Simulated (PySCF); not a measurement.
# C₃H₇GeN: core binding energies at several levels of theory, part 2 of 3

PySCF 2.14.0. Atoms count from 0. Earlier steps stand in the parts before.

## 6. X-ray photoelectron lines: PBE, X2C

The job: settings as JSON, then the geometry in Å.

```
{"job": {"kind": "xps", "xc": "PBE"}, "charge": 0, "multiplicity": 1}
C     -1.229396    -0.647620     0.615650
C     -0.643843     0.114035    -0.566491
Ge     1.130858     0.842590    -0.211670
C      2.261123    -0.654608     0.259270
N      2.902188    -1.579714     0.538842
H     -2.221513    -1.057714     0.371090
H     -1.350535    -0.000492     1.498479
H     -0.586802    -1.491616     0.910779
H     -0.553095    -0.534288    -1.452880
H     -1.288218     0.959088    -0.859907
H      1.155621     1.784053     1.001903
H      1.779951     1.506093    -1.434165
```

With the program's defaults for keys left out, this is: delta-SCF UKS PBE, pcX-2 on the ionised atom, pcseg-1 elsewhere, spin-free X2C.

The program printed:

```text
ground state, core basis on atom 0 (C), 149 functions
  cycle   1  E = -2266.70178885  |g| = 5.44e-01
  cycle   2  E = -2266.42394637  |g| = 1.17e+00
  cycle   3  E = -2266.74510152  |g| = 3.98e-01
  cycle   4  E = -2266.78040749  |g| = 5.95e-02
  cycle   5  E = -2266.78120197  |g| = 2.23e-02
  cycle   6  E = -2266.78133289  |g| = 6.18e-03
  cycle   7  E = -2266.78134341  |g| = 1.13e-03
  cycle   8  E = -2266.78134368  |g| = 3.12e-04
  E(ground) = -2266.78555664 Eh
hole in C 1s of atom 0
  cycle   1  E = -2255.56216648  |g| = 1.52e+00
  cycle   2  E = -2254.66594494  |g| = 1.98e+00
  cycle   3  E = -2256.05641592  |g| = 3.64e-01
  cycle   4  E = -2256.02624875  |g| = 4.35e-01
  cycle   5  E = -2256.10954957  |g| = 9.95e-02
  cycle   6  E = -2256.11387778  |g| = 2.54e-02
  cycle   7  E = -2256.11420542  |g| = 5.64e-03
  cycle   8  E = -2256.11422445  |g| = 1.36e-03
  cycle   9  E = -2256.11422397  |g| = 3.21e-04
  E(ion) = -2256.11850036 Eh   <S^2> = 0.7604   hole on atom = 1.000   binding energy = 290.265 eV
ground state, core basis on atom 1 (C), 149 functions
  cycle   1  E = -2266.78250631  |g| = 7.22e-02
  cycle   2  E = -2266.78240237  |g| = 2.52e-02
  cycle   3  E = -2266.78217467  |g| = 3.93e-02
  cycle   4  E = -2266.78252660  |g| = 1.30e-02
  cycle   5  E = -2266.78256217  |g| = 1.20e-03
  cycle   6  E = -2266.78256105  |g| = 2.60e-04
  E(ground) = -2266.78680309 Eh
hole in C 1s of atom 1
  cycle   1  E = -2255.54698269  |g| = 1.53e+00
  cycle   2  E = -2254.34823906  |g| = 2.15e+00
  cycle   3  E = -2256.01177162  |g| = 4.89e-01
  cycle   4  E = -2255.86460606  |g| = 7.24e-01
  cycle   5  E = -2256.11468908  |g| = 1.14e-01
  cycle   6  E = -2256.12056018  |g| = 2.65e-02
  cycle   7  E = -2256.12097347  |g| = 6.96e-03
  cycle   8  E = -2256.12100015  |g| = 1.12e-03
  cycle   9  E = -2256.12100194  |g| = 3.92e-04
  E(ion) = -2256.12530386 Eh   <S^2> = 0.7617   hole on atom = 1.000   binding energy = 290.114 eV
ground state, core basis on atom 3 (C), 149 functions
  cycle   1  E = -2266.78691380  |g| = 7.76e-02
  cycle   2  E = -2266.78499742  |g| = 9.81e-02
  cycle   3  E = -2266.78548901  |g| = 8.71e-02
  cycle   4  E = -2266.78705064  |g| = 2.07e-02
  cycle   5  E = -2266.78716486  |g| = 1.78e-03
  cycle   6  E = -2266.78716869  |g| = 3.30e-04
  E(ground) = -2266.79140218 Eh
hole in C 1s of atom 3
  cycle   1  E = -2255.55586538  |g| = 1.52e+00
  cycle   2  E = -2249.58504355  |g| = 2.89e+00
  cycle   3  E = -2254.82260704  |g| = 1.43e+00
  cycle   4  E = -2255.77737461  |g| = 8.70e-01
  cycle   5  E = -2256.03086066  |g| = 4.15e-01
  cycle   6  E = -2256.09106103  |g| = 1.50e-01
  cycle   7  E = -2256.10467967  |g| = 2.61e-02
  cycle   8  E = -2256.10519567  |g| = 9.21e-03
  cycle   9  E = -2256.10524113  |g| = 5.20e-03
  cycle  10  E = -2256.10525784  |g| = 1.55e-03
  cycle  11  E = -2256.10526078  |g| = 7.24e-04
  cycle  12  E = -2256.10526141  |g| = 3.11e-04
  E(ion) = -2256.10942467 Eh   <S^2> = 0.7779   hole on atom = 1.000   binding energy = 290.671 eV
ground state, core basis on atom 4 (N), 149 functions
  cycle   1  E = -2266.79412386  |g| = 9.86e-02
  cycle   2  E = -2266.78913450  |g| = 1.58e-01
  cycle   3  E = -2266.79258105  |g| = 9.48e-02
  cycle   4  E = -2266.79453204  |g| = 2.46e-03
  cycle   5  E = -2266.79453748  |g| = 7.58e-04
  cycle   6  E = -2266.79453820  |g| = 1.62e-04
  E(ground) = -2266.79873587 Eh
hole in N 1s of atom 4
  cycle   1  E = -2251.24658849  |g| = 1.86e+00
  cycle   2  E = -2246.81466879  |g| = 2.98e+00
  cycle   3  E = -2251.25360474  |g| = 1.00e+00
  cycle   4  E = -2251.56375758  |g| = 9.70e-01
  cycle   5  E = -2251.88170816  |g| = 3.76e-01
  cycle   6  E = -2251.93867731  |g| = 1.12e-01
  cycle   7  E = -2251.94483270  |g| = 3.11e-02
  cycle   8  E = -2251.94537387  |g| = 1.00e-02
  cycle   9  E = -2251.94544179  |g| = 1.99e-03
  cycle  10  E = -2251.94544436  |g| = 9.22e-04
  cycle  11  E = -2251.94544628  |g| = 5.43e-04
  cycle  12  E = -2251.94544598  |g| = 1.93e-04
  E(ion) = -2251.94962027 Eh   <S^2> = 0.7744   hole on atom = 1.000   binding energy = 404.065 eV
```

Wall time 26 s (1 thread of Arm Neoverse N1, shared host); peak memory 0.5 GiB.

The holes in one table. −ε is the ground-state orbital energy:

```
     hole  stands for           environment  ΔSCF (eV)  −ε (eV)   ⟨S²⟩
C1s on C0          C0         methyl carbon     290.27    269.4  0.760
C1s on C1          C1  sp3 CH2 bonded to Ge     290.11    269.9  0.762
C1s on C3          C3        nitrile carbon     290.67    269.7  0.778
N1s on N4          N4      nitrile nitrogen     404.07    380.6  0.774
```

## 7. X-ray photoelectron lines: HF, X2C

Settings changed since step 6:

```diff
@@ -1,2 +1,2 @@
-{"job": {"kind": "xps", "xc": "PBE"}, "charge": 0, "multiplicity": 1}
+{"job": {"kind": "xps", "xc": "HF"}, "charge": 0, "multiplicity": 1}
 C     -1.229396    -0.647620     0.615650
```

Level: delta-SCF UKS HF, pcX-2 on the ionised atom, pcseg-1 elsewhere, spin-free X2C.

The program printed:

```text
ground state, core basis on atom 0 (C), 149 functions
  cycle   1  E = -2264.40481139  |g| = 4.84e-01
  cycle   2  E = -2264.45624144  |g| = 3.91e-01
  cycle   3  E = -2264.48866521  |g| = 7.11e-02
  cycle   4  E = -2264.49071519  |g| = 1.66e-02
  cycle   5  E = -2264.49080983  |g| = 4.88e-03
  cycle   6  E = -2264.49081940  |g| = 1.98e-03
  cycle   7  E = -2264.49082063  |g| = 5.29e-04
  cycle   8  E = -2264.49082072  |g| = 8.77e-05
  E(ground) = -2264.49082072 Eh
hole in C 1s of atom 0
  cycle   1  E = -2253.24637854  |g| = 1.49e+00
  cycle   2  E = -2253.60938443  |g| = 7.46e-01
  cycle   3  E = -2253.79162875  |g| = 1.01e-01
  cycle   4  E = -2253.79592692  |g| = 2.32e-02
  cycle   5  E = -2253.79645637  |g| = 1.72e-02
  cycle   6  E = -2253.79681658  |g| = 9.79e-03
  cycle   7  E = -2253.79704660  |g| = 3.01e-03
  cycle   8  E = -2253.79706489  |g| = 1.02e-03
  cycle   9  E = -2253.79706656  |g| = 3.15e-04
  E(ion) = -2253.79706656 Eh   <S^2> = 0.7865   hole on atom = 1.000   binding energy = 290.992 eV
ground state, core basis on atom 1 (C), 149 functions
  cycle   1  E = -2264.49448241  |g| = 2.75e-02
  cycle   2  E = -2264.49457449  |g| = 4.30e-03
  cycle   3  E = -2264.49457934  |g| = 1.90e-03
  cycle   4  E = -2264.49458027  |g| = 5.02e-04
  cycle   5  E = -2264.49458035  |g| = 2.61e-04
  E(ground) = -2264.49458035 Eh
hole in C 1s of atom 1
  cycle   1  E = -2253.23787497  |g| = 1.50e+00
  cycle   2  E = -2253.57144321  |g| = 8.33e-01
  cycle   3  E = -2253.80454883  |g| = 1.10e-01
  cycle   4  E = -2253.80987306  |g| = 2.60e-02
  cycle   5  E = -2253.81043712  |g| = 1.85e-02
  cycle   6  E = -2253.81085010  |g| = 1.01e-02
  cycle   7  E = -2253.81110992  |g| = 3.36e-03
  cycle   8  E = -2253.81113685  |g| = 1.09e-03
  cycle   9  E = -2253.81113901  |g| = 4.60e-04
  E(ion) = -2253.81113901 Eh   <S^2> = 0.7900   hole on atom = 1.000   binding energy = 290.711 eV
ground state, core basis on atom 3 (C), 149 functions
  cycle   1  E = -2264.49885242  |g| = 3.59e-02
  cycle   2  E = -2264.49904341  |g| = 1.11e-02
  cycle   3  E = -2264.49906553  |g| = 6.23e-03
  cycle   4  E = -2264.49907451  |g| = 1.40e-03
  cycle   5  E = -2264.49907501  |g| = 3.34e-04
  E(ground) = -2264.49907501 Eh
hole in C 1s of atom 3
  cycle   1  E = -2253.24027786  |g| = 1.49e+00
  cycle   2  E = -2253.43173804  |g| = 1.00e+00
  cycle   3  E = -2253.74223882  |g| = 3.08e-01
  cycle   4  E = -2253.77888910  |g| = 5.66e-02
  cycle   5  E = -2253.78147809  |g| = 2.88e-02
  cycle   6  E = -2253.78381925  |g| = 2.79e-02
  cycle   7  E = -2253.78586438  |g| = 2.77e-02
  cycle   8  E = -2253.78942933  |g| = 2.68e-02
  cycle   9  E = -2253.76300649  |g| = 1.28e-01
  cycle  10  E = -2253.79911541  |g| = 7.04e-03
  cycle  11  E = -2253.79941146  |g| = 2.46e-03
  cycle  12  E = -2253.79942156  |g| = 1.85e-03
  cycle  13  E = -2253.79943725  |g| = 4.18e-04
  E(ion) = -2253.79943725 Eh   <S^2> = 1.3341   hole on atom = 1.000   binding energy = 291.152 eV
ground state, core basis on atom 4 (N), 149 functions
  cycle   1  E = -2264.50437396  |g| = 3.07e-02
  cycle   2  E = -2264.50442719  |g| = 1.57e-02
  cycle   3  E = -2264.50446934  |g| = 6.53e-03
  cycle   4  E = -2264.50447816  |g| = 2.51e-04
  E(ground) = -2264.50447816 Eh
hole in N 1s of atom 4
  cycle   1  E = -2248.92218758  |g| = 1.82e+00
  cycle   2  E = -2249.18585493  |g| = 1.23e+00
  cycle   3  E = -2249.60418610  |g| = 2.22e-01
  cycle   4  E = -2249.62312812  |g| = 5.66e-02
  cycle   5  E = -2249.62535006  |g| = 2.70e-02
  cycle   6  E = -2249.62747154  |g| = 2.15e-02
  cycle   7  E = -2249.62978619  |g| = 1.64e-02
  cycle   8  E = -2249.63158394  |g| = 9.35e-03
  cycle   9  E = -2249.63174394  |g| = 1.24e-03
  cycle  10  E = -2249.63174688  |g| = 4.25e-04
  E(ion) = -2249.63174688 Eh   <S^2> = 0.9912   hole on atom = 1.000   binding energy = 404.708 eV
```

It took 33 s on 1 thread of Arm Neoverse N1, shared host; peak memory 0.5 GiB.

The holes in one table. −ε is the ground-state orbital energy:

```csv
hole,stands for,environment,ΔSCF (eV),−ε (eV),⟨S²⟩
C1s on C0,C0,methyl carbon,290.99,306.0,0.786
C1s on C1,C1,sp3 CH2 bonded to Ge,290.71,306.3,0.790
C1s on C3,C3,nitrile carbon,291.15 (doubtful),306.4,1.334
N1s on N4,N4,nitrile nitrogen,404.71 (doubtful),424.0,0.991
```

Doubtful: the ion did not converge, its hole moved, or its ⟨S²⟩ is well above 0.75.

## 8. Core holes by ΔSCF: SCAN, X2C

Settings changed since step 7:

```diff
@@ -1,2 +1,2 @@
-{"job": {"kind": "xps", "xc": "HF"}, "charge": 0, "multiplicity": 1}
+{"job": {"kind": "xps", "basis": "pcX-1"}, "charge": 0, "multiplicity": 1}
 C     -1.229396    -0.647620     0.615650
```

Method: delta-SCF UKS SCAN, pcX-1 on the ionised atom, pcseg-1 elsewhere, spin-free X2C.

The program printed:

```text
ground state, core basis on atom 0 (C), 128 functions
  cycle   1  E = -2267.10103031  |g| = 5.16e-01
  cycle   2  E = -2266.89381623  |g| = 1.03e+00
  cycle   3  E = -2267.14587362  |g| = 3.30e-01
  cycle   4  E = -2267.17155149  |g| = 4.39e-02
  cycle   5  E = -2267.17200651  |g| = 1.70e-02
  cycle   6  E = -2267.17208274  |g| = 4.51e-03
  cycle   7  E = -2267.17208427  |g| = 1.06e-03
  cycle   8  E = -2267.17208768  |g| = 4.39e-04
  E(ground) = -2267.31144299 Eh
hole in C 1s of atom 0
  cycle   1  E = -2255.91913028  |g| = 1.50e+00
  cycle   2  E = -2255.38101274  |g| = 1.71e+00
  cycle   3  E = -2256.42911271  |g| = 3.35e-01
  cycle   4  E = -2256.42642717  |g| = 3.19e-01
  cycle   5  E = -2256.47183765  |g| = 8.04e-02
  cycle   6  E = -2256.47482937  |g| = 1.38e-02
  cycle   7  E = -2256.47492544  |g| = 5.31e-03
  cycle   8  E = -2256.47494547  |g| = 2.01e-03
  cycle   9  E = -2256.47494773  |g| = 7.73e-04
  cycle  10  E = -2256.47494930  |g| = 2.62e-04
  E(ion) = -2256.61369021 Eh   <S^2> = 0.7679   hole on atom = 1.000   binding energy = 291.101 eV
ground state, core basis on atom 1 (C), 128 functions
  cycle   1  E = -2267.17166329  |g| = 4.62e-02
  cycle   2  E = -2267.17128179  |g| = 5.87e-02
  cycle   3  E = -2267.17214040  |g| = 5.13e-03
  cycle   4  E = -2267.17214021  |g| = 5.96e-03
  cycle   5  E = -2267.17214516  |g| = 2.48e-03
  cycle   6  E = -2267.17214829  |g| = 3.51e-04
  E(ground) = -2267.31154214 Eh
hole in C 1s of atom 1
  cycle   1  E = -2255.90255593  |g| = 1.51e+00
  cycle   2  E = -2255.09042056  |g| = 1.88e+00
  cycle   3  E = -2256.39236601  |g| = 4.43e-01
  cycle   4  E = -2256.32337595  |g| = 5.62e-01
  cycle   5  E = -2256.47708608  |g| = 8.83e-02
  cycle   6  E = -2256.48065921  |g| = 1.91e-02
  cycle   7  E = -2256.48087836  |g| = 4.66e-03
  cycle   8  E = -2256.48089403  |g| = 1.61e-03
  cycle   9  E = -2256.48089647  |g| = 7.29e-04
  cycle  10  E = -2256.48089795  |g| = 3.39e-04
  E(ion) = -2256.61931559 Eh   <S^2> = 0.7695   hole on atom = 1.000   binding energy = 290.950 eV
ground state, core basis on atom 3 (C), 128 functions
  cycle   1  E = -2267.16962912  |g| = 5.47e-02
  cycle   2  E = -2267.16643617  |g| = 1.28e-01
  cycle   3  E = -2267.17008948  |g| = 2.90e-02
  cycle   4  E = -2267.17029615  |g| = 5.00e-03
  cycle   5  E = -2267.17030026  |g| = 1.62e-03
  cycle   6  E = -2267.17030289  |g| = 2.73e-04
  E(ground) = -2267.31163867 Eh
hole in C 1s of atom 3
  cycle   1  E = -2255.90493898  |g| = 1.50e+00
  cycle   2  E = -2250.59838996  |g| = 2.70e+00
  cycle   3  E = -2255.40436730  |g| = 1.28e+00
  cycle   4  E = -2256.18998833  |g| = 7.75e-01
  cycle   5  E = -2256.39956742  |g| = 3.53e-01
  cycle   6  E = -2256.44803715  |g| = 1.08e-01
  cycle   7  E = -2256.45478946  |g| = 2.36e-02
  cycle   8  E = -2256.45526965  |g| = 9.02e-03
  cycle   9  E = -2256.45538860  |g| = 6.15e-03
  cycle  10  E = -2256.45545778  |g| = 3.71e-03
  cycle  11  E = -2256.45550677  |g| = 2.07e-03
  cycle  12  E = -2256.45551606  |g| = 5.45e-04
  cycle  13  E = -2256.45551751  |g| = 2.99e-04
  E(ion) = -2256.59528290 Eh   <S^2> = 0.8233   hole on atom = 1.000   binding energy = 291.607 eV
ground state, core basis on atom 4 (N), 128 functions
  cycle   1  E = -2267.17218736  |g| = 8.45e-02
  cycle   2  E = -2267.15933518  |g| = 2.53e-01
  cycle   3  E = -2267.17360667  |g| = 1.15e-02
  cycle   4  E = -2267.17363734  |g| = 4.54e-03
  cycle   5  E = -2267.17364158  |g| = 7.22e-04
  cycle   6  E = -2267.17364317  |g| = 3.30e-04
  E(ground) = -2267.31165452 Eh
hole in N 1s of atom 4
  cycle   1  E = -2251.59245746  |g| = 1.84e+00
  cycle   2  E = -2248.41503473  |g| = 2.70e+00
  cycle   3  E = -2251.85674520  |g| = 7.85e-01
  cycle   4  E = -2252.06107226  |g| = 7.27e-01
  cycle   5  E = -2252.25620679  |g| = 2.85e-01
  cycle   6  E = -2252.28809035  |g| = 5.87e-02
  cycle   7  E = -2252.28996809  |g| = 2.17e-02
  cycle   8  E = -2252.29035667  |g| = 1.01e-02
  cycle   9  E = -2252.29048860  |g| = 5.28e-03
  cycle  10  E = -2252.29055061  |g| = 2.15e-03
  cycle  11  E = -2252.29055704  |g| = 8.79e-04
  cycle  12  E = -2252.29055728  |g| = 3.42e-04
  E(ion) = -2252.42875167 Eh   <S^2> = 0.8172   hole on atom = 1.000   binding energy = 404.984 eV
```

Run time: 33 s. Hardware: 1 thread of Arm Neoverse N1, shared host; peak memory 0.5 GiB.

Binding energies by hole, beside the orbital energy of the ground state; the difference holds orbital relaxation and, for a density functional, its self-interaction error:

| hole | stands for | environment | ΔSCF (eV) | −ε (eV) | ⟨S²⟩ |
| --- | --- | --- | --- | --- | --- |
| C1s on C0 | C0 | methyl carbon | 291.10 | 273.8 | 0.768 |
| C1s on C1 | C1 | sp3 CH2 bonded to Ge | 290.95 | 274.3 | 0.770 |
| C1s on C3 | C3 | nitrile carbon | 291.61 | 274.2 | 0.823 |
| N1s on N4 | N4 | nitrile nitrogen | 404.98 | 385.8 | 0.817 |

## 9. Core holes by ΔSCF: SCAN, X2C

Settings changed since step 8:

```diff
@@ -1,2 +1,2 @@
-{"job": {"kind": "xps", "basis": "pcX-1"}, "charge": 0, "multiplicity": 1}
+{"job": {"kind": "xps", "basis": "def2-TZVP"}, "charge": 0, "multiplicity": 1}
 C     -1.229396    -0.647620     0.615650
```

Method: delta-SCF UKS SCAN, def2-TZVP on the ionised atom, pcseg-1 elsewhere, spin-free X2C.

The program printed:

```text
ground state, core basis on atom 0 (C), 135 functions
  cycle   1  E = -2267.11614434  |g| = 5.26e-01
  cycle   2  E = -2266.90378491  |g| = 1.04e+00
  cycle   3  E = -2267.16311479  |g| = 3.34e-01
  cycle   4  E = -2267.18945286  |g| = 4.50e-02
  cycle   5  E = -2267.18994584  |g| = 1.73e-02
  cycle   6  E = -2267.19003039  |g| = 4.67e-03
  cycle   7  E = -2267.19003649  |g| = 1.16e-03
  cycle   8  E = -2267.19003968  |g| = 4.60e-04
  E(ground) = -2267.32990041 Eh
hole in C 1s of atom 0
  cycle   1  E = -2255.93561165  |g| = 1.47e+00
  cycle   2  E = -2255.42265971  |g| = 1.58e+00
  cycle   3  E = -2256.41671053  |g| = 3.73e-01
  cycle   4  E = -2256.42773131  |g| = 3.27e-01
  cycle   5  E = -2256.47661320  |g| = 6.47e-02
  cycle   6  E = -2256.47858710  |g| = 1.47e-02
  cycle   7  E = -2256.47869253  |g| = 5.49e-03
  cycle   8  E = -2256.47871355  |g| = 2.11e-03
  cycle   9  E = -2256.47871779  |g| = 7.77e-04
  cycle  10  E = -2256.47871948  |g| = 3.12e-04
  E(ion) = -2256.61754257 Eh   <S^2> = 0.7669   hole on atom = 1.000   binding energy = 291.498 eV
ground state, core basis on atom 1 (C), 135 functions
  cycle   1  E = -2267.19171570  |g| = 2.12e-02
  cycle   2  E = -2267.19166375  |g| = 2.51e-02
  cycle   3  E = -2267.19181601  |g| = 6.54e-03
  cycle   4  E = -2267.19182182  |g| = 5.32e-03
  cycle   5  E = -2267.19182550  |g| = 7.72e-04
  cycle   6  E = -2267.19182638  |g| = 2.40e-04
  E(ground) = -2267.33168880 Eh
hole in C 1s of atom 1
  cycle   1  E = -2255.92063000  |g| = 1.47e+00
  cycle   2  E = -2255.14730501  |g| = 1.74e+00
  cycle   3  E = -2256.37182540  |g| = 4.89e-01
  cycle   4  E = -2256.33402427  |g| = 5.52e-01
  cycle   5  E = -2256.48145808  |g| = 8.36e-02
  cycle   6  E = -2256.48476484  |g| = 1.89e-02
  cycle   7  E = -2256.48497581  |g| = 4.59e-03
  cycle   8  E = -2256.48498980  |g| = 1.73e-03
  cycle   9  E = -2256.48499365  |g| = 7.29e-04
  cycle  10  E = -2256.48499515  |g| = 3.77e-04
  E(ion) = -2256.62357328 Eh   <S^2> = 0.7684   hole on atom = 1.000   binding energy = 291.383 eV
ground state, core basis on atom 3 (C), 135 functions
  cycle   1  E = -2267.19530072  |g| = 1.88e-02
  cycle   2  E = -2267.19509064  |g| = 3.54e-02
  cycle   3  E = -2267.19534504  |g| = 1.32e-02
  cycle   4  E = -2267.19537977  |g| = 2.60e-03
  cycle   5  E = -2267.19538067  |g| = 6.50e-04
  cycle   6  E = -2267.19538335  |g| = 2.46e-04
  E(ground) = -2267.33726811 Eh
hole in C 1s of atom 3
  cycle   1  E = -2255.92829181  |g| = 1.46e+00
  cycle   2  E = -2250.68789030  |g| = 2.53e+00
  cycle   3  E = -2255.36440968  |g| = 1.30e+00
  cycle   4  E = -2256.20528885  |g| = 7.46e-01
  cycle   5  E = -2256.40042926  |g| = 3.71e-01
  cycle   6  E = -2256.45860400  |g| = 1.02e-01
  cycle   7  E = -2256.46454684  |g| = 2.61e-02
  cycle   8  E = -2256.46507564  |g| = 8.71e-03
  cycle   9  E = -2256.46517847  |g| = 5.94e-03
  cycle  10  E = -2256.46525098  |g| = 3.40e-03
  cycle  11  E = -2256.46528863  |g| = 1.81e-03
  cycle  12  E = -2256.46529756  |g| = 4.84e-04
  E(ion) = -2256.60524090 Eh   <S^2> = 0.8155   hole on atom = 1.000   binding energy = 292.033 eV
ground state, core basis on atom 4 (N), 135 functions
  cycle   1  E = -2267.20352201  |g| = 3.37e-02
  cycle   2  E = -2267.20156747  |g| = 9.91e-02
  cycle   3  E = -2267.20375282  |g| = 6.00e-03
  cycle   4  E = -2267.20375965  |g| = 2.58e-03
  cycle   5  E = -2267.20376111  |g| = 4.91e-04
  E(ground) = -2267.34237353 Eh
hole in N 1s of atom 4
  cycle   1  E = -2251.61752041  |g| = 1.79e+00
  cycle   2  E = -2248.35764722  |g| = 2.54e+00
  cycle   3  E = -2251.81713587  |g| = 8.24e-01
  cycle   4  E = -2252.10108204  |g| = 6.86e-01
  cycle   5  E = -2252.25900870  |g| = 3.14e-01
  cycle   6  E = -2252.29864184  |g| = 6.31e-02
  cycle   7  E = -2252.30104317  |g| = 2.33e-02
  cycle   8  E = -2252.30149086  |g| = 1.09e-02
  cycle   9  E = -2252.30165346  |g| = 5.93e-03
  cycle  10  E = -2252.30173611  |g| = 2.69e-03
  cycle  11  E = -2252.30174760  |g| = 1.05e-03
  cycle  12  E = -2252.30174873  |g| = 4.62e-04
  E(ion) = -2252.44006895 Eh   <S^2> = 0.8174   hole on atom = 1.000   binding energy = 405.512 eV
```

It took 37 s on 1 thread of Arm Neoverse N1, shared host; peak memory 0.5 GiB.

Binding energies by hole, beside the orbital energy of the ground state; the difference holds orbital relaxation and, for a density functional, its self-interaction error:

```csv
hole,stands for,environment,ΔSCF (eV),−ε (eV),⟨S²⟩
C1s on C0,C0,methyl carbon,291.50,273.9,0.767
C1s on C1,C1,sp3 CH2 bonded to Ge,291.38,274.3,0.768
C1s on C3,C3,nitrile carbon,292.03,274.2,0.815
N1s on N4,N4,nitrile nitrogen,405.51,385.9,0.817
```

(Continued in part 3 of 3.)
